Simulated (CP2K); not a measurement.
# PM6 run of InN2H5 (SMILES [NH2][InH][NH2])

What is the vertical singlet–triplet gap of InN2H5 at PM6? 

The results are computed with CP2K 2026.2.

6 further runs of the same task are left out: 3 that didn't finish, 3 set aside as unsound or not needed. Runs told in other sessions of the task aren't counted.

### 1 The system as given

The species is InN2H5 (8 atoms), meant as a singlet with charge 0. As SMILES, `[NH2][InH][NH2]`. Geometry: relaxed at PBE0-D4/def2-TZVP.

Bond lengths: N1–In2 2.018 Å, In2–N3 2.018 Å, N1–H4 1.008 Å, N1–H5 1.008 Å, In2–H6 1.703 Å, N3–H7 1.008 Å, N3–H8 1.008 Å. Angles: N1–In2–N3 112.7°, N1–In2–H6 123.6°, N3–In2–H6 123.6°, In2–N1–H4 119.3°, In2–N1–H5 119.7°, In2–N3–H7 119.7°, In2–N3–H8 119.3°, H4–N1–H5 109.6°, H7–N3–H8 109.6°.

### 2 A single-point energy at PM6

job.inp reads:

```
&FORCE_EVAL
   METHOD Quickstep
   &DFT
      # Quickstep
      &QS
         METHOD PM6
         EPS_DEFAULT 1.0E-10
         &SE
            &COULOMB
               CUTOFF [angstrom] 50
               RC_RANGE [angstrom] 0
            &END COULOMB
            &EXCHANGE
               CUTOFF [angstrom] 50
               RC_RANGE [angstrom] 0
            &END EXCHANGE
         &END SE
      &END QS
      &POISSON
         PERIODIC NONE
         POISSON_SOLVER ANALYTIC
      &END POISSON
      &SCF
         SCF_GUESS ATOMIC
         EPS_SCF 1.0E-07
         MAX_SCF 150
         ADDED_MOS 8
         &DIAGONALIZATION
            ALGORITHM STANDARD
         &END DIAGONALIZATION
         &MIXING
            METHOD DIRECT_P_MIXING
            ALPHA 0.4
         &END MIXING
      &END SCF
      &PRINT
         &MOMENTS
            PERIODIC F
            REFERENCE COM
            MAX_MOMENT 1
         &END MOMENTS
         &MO ON
            ENERGIES T
            OCCUPATION_NUMBERS T
            NDIGITS 6
            &EACH
               QS_SCF 0
            &END EACH
            ADD_LAST NUMERIC
         &END MO
         &HIRSHFELD OFF
         &END HIRSHFELD
      &END PRINT
   &END DFT
   &SUBSYS
      # box in angstrom
      &CELL
         ABC 19.1 19.8 19
         PERIODIC NONE
      &END CELL
      &COORD
         N      8.563950    10.857450     8.392550
         In     9.781650    10.564250     9.975050
         N     10.276350     8.624250    10.229150
         H      8.051550    10.076250     8.012950
         H      7.995450    11.688650     8.347750
         H     10.332650    11.818650    10.987050
         H     11.104550     8.384750    10.751350
         H     10.163150     7.981350     9.460550
      &END COORD
   &END SUBSYS
&END FORCE_EVAL

&GLOBAL
   PROJECT job
   RUN_TYPE ENERGY
   PRINT_LEVEL MEDIUM
&END GLOBAL
```

Launch:

```sh
$ OMP_NUM_THREADS=1 cp2k.psmp -i job.inp > job.out 2>&1
```

Output:

```text
CP2K| version string:                                       CP2K version 2026.2
[...]
 GLOBAL| Method name                                                        CP2K
[...]
 GLOBAL| Run type                                                         ENERGY
[...]
                             - Atoms:                                          8
[...]
                             - Spherical basis functions:                     17
[...]
 Number of electrons:                                                         18
[...]
     1 P_Mix/Diag. 0.40E+00    0.0     0.74222912       -12.8713057867 -1.29E+01
[...]
    18 DIIS/Diag.  0.62E-07    0.0     0.00000010       -17.6277053594 -6.75E-14
  *** SCF run converged in    18 steps ***
  Core-core repulsion energy [eV]:                            749.52935500075409
  Core Hamiltonian energy [eV]:                              -785.72445703346420
  Two-electron integral energy [eV]:                         -886.95831002418242
  Electronic energy [eV]:                                   -1229.20361204555547
  Total energy [eV]:                                         -479.67425704480132
  Atomic reference energy [eV]:                               482.35632052860331
  Heat of formation [kcal/mol]:                                61.84985815675773
[...]
 SE_DIPOLE| Moment [Debye]         -0.32409056      -0.74030959      -0.59833559
 SE_DIPOLE| Derivative [a.u.]       0.00000000       0.00000000       0.00000000
 ENERGY| Total FORCE_EVAL ( QS ) energy [hartree]            -17.627705359396078
[...]
```

Wall time 0.26 s (1 thread of Arm Neoverse V1, shared host).

### 3 The triplet, same level

job.inp reads:

```
&GLOBAL
  PROJECT job
  RUN_TYPE ENERGY
  PRINT_LEVEL MEDIUM
&END GLOBAL

&FORCE_EVAL
  METHOD QS
  &DFT
    MULTIPLICITY 3
    SPIN_POLARIZED T
    &QS
      METHOD PM6
      EPS_DEFAULT 1.0E-10
      &SE
        &COULOMB
          CUTOFF [angstrom] 50
          RC_RANGE [angstrom] 0
        &END COULOMB
        &EXCHANGE
          CUTOFF [angstrom] 50
          RC_RANGE [angstrom] 0
        &END EXCHANGE
      &END SE
    &END QS
    &POISSON
      PERIODIC NONE
      POISSON_SOLVER ANALYTIC
    &END POISSON
    &SCF
      SCF_GUESS ATOMIC
      EPS_SCF 1.0E-07
      MAX_SCF 150
      ADDED_MOS 8
      &DIAGONALIZATION
        ALGORITHM STANDARD
      &END DIAGONALIZATION
      &MIXING
        METHOD DIRECT_P_MIXING
        ALPHA 0.4
      &END MIXING
    &END SCF
    &PRINT
      &MOMENTS
        PERIODIC F
        REFERENCE COM
        MAX_MOMENT 1
      &END MOMENTS
      &MO ON
        ENERGIES T
        OCCUPATION_NUMBERS T
        NDIGITS 6
        &EACH
          QS_SCF 0
        &END EACH
        ADD_LAST NUMERIC
      &END MO
      &HIRSHFELD OFF
      &END HIRSHFELD
    &END PRINT
  &END DFT
  &SUBSYS
    &CELL
      ABC 19.1 19.8 19
      PERIODIC NONE
    &END CELL
    &COORD
      N      8.563950    10.857450     8.392550
      In     9.781650    10.564250     9.975050
      N     10.276350     8.624250    10.229150
      H      8.051550    10.076250     8.012950
      H      7.995450    11.688650     8.347750
      H     10.332650    11.818650    10.987050
      H     11.104550     8.384750    10.751350
      H     10.163150     7.981350     9.460550
    &END COORD
  &END SUBSYS
&END FORCE_EVAL
```

Launch:

```sh
$ OMP_NUM_THREADS=1 cp2k.psmp -i job.inp -o job.out
```

Output:

```text
CP2K| version string:                                       CP2K version 2026.2
[...]
 GLOBAL| Method name                                                        CP2K
[...]
 GLOBAL| Run type                                                         ENERGY
[...]
 *** WARNING in qs_environment.F:2210 :: More added MOs requested than     ***
 *** available. The full set of unoccupied MOs will be used. Use           ***
 *** 'ADDED_MOS -1' to always use all available MOs and to get rid of this ***
[...]
                             - Atoms:                                          8
[...]
                             - Spherical basis functions:                     17
[...]
 Number of electrons:                                                         10
[...]
     1 P_Mix/Diag. 0.40E+00    0.0     0.47850710       -12.8713057867 -1.29E+01
[...]
   123 DIIS/Diag.  0.10E-06    0.0     0.00000009       -17.4935814970 -8.17E-14
  *** SCF run converged in   123 steps ***
  Core-core repulsion energy [eV]:                            749.52935500075409
  Core Hamiltonian energy [eV]:                              -767.64498350061547
  Two-electron integral energy [eV]:                         -915.81786528396208
  Electronic energy [eV]:                                   -1225.55391614259656
  Total energy [eV]:                                         -476.02456114184247
  Atomic reference energy [eV]:                               482.35632052860331
  Heat of formation [kcal/mol]:                               146.01385176712341
[...]
 SE_DIPOLE| Moment [Debye]          0.04238294       0.09486113       0.07405366
 SE_DIPOLE| Derivative [a.u.]       0.00000000       0.00000000       0.00000000
 ENERGY| Total FORCE_EVAL ( QS ) energy [hartree]            -17.493581497037660
[...]
```

Wall time 0.52 s (1 thread of Arm Neoverse V1, shared host).

### 4 What came out

Level: PM6.

| quantity | value |
| --- | --- |
| singlet: total energy | -17.62771 Eh |
| singlet: dipole moment | 1.01 D |
| singlet: HOMO energy | -9.11 eV |
| singlet: LUMO energy | 1.67 eV |
| singlet: HOMO–LUMO gap | 10.78 eV |
| singlet: heat of formation | 61.8 kcal/mol |
| triplet: total energy | -17.49358 Eh |
| triplet: dipole moment | 0.13 D |
| triplet: HOMO energy (highest over α and β) | -5.64 eV |
| triplet: LUMO energy (lowest over α and β) | -2.02 eV |
| triplet: heat of formation | 146.0 kcal/mol |
| vertical energy of the triplet above the singlet | 3.650 eV |

**Reading.** At this shape the triplet lies 3.65 eV (352 kJ/mol) above the singlet.
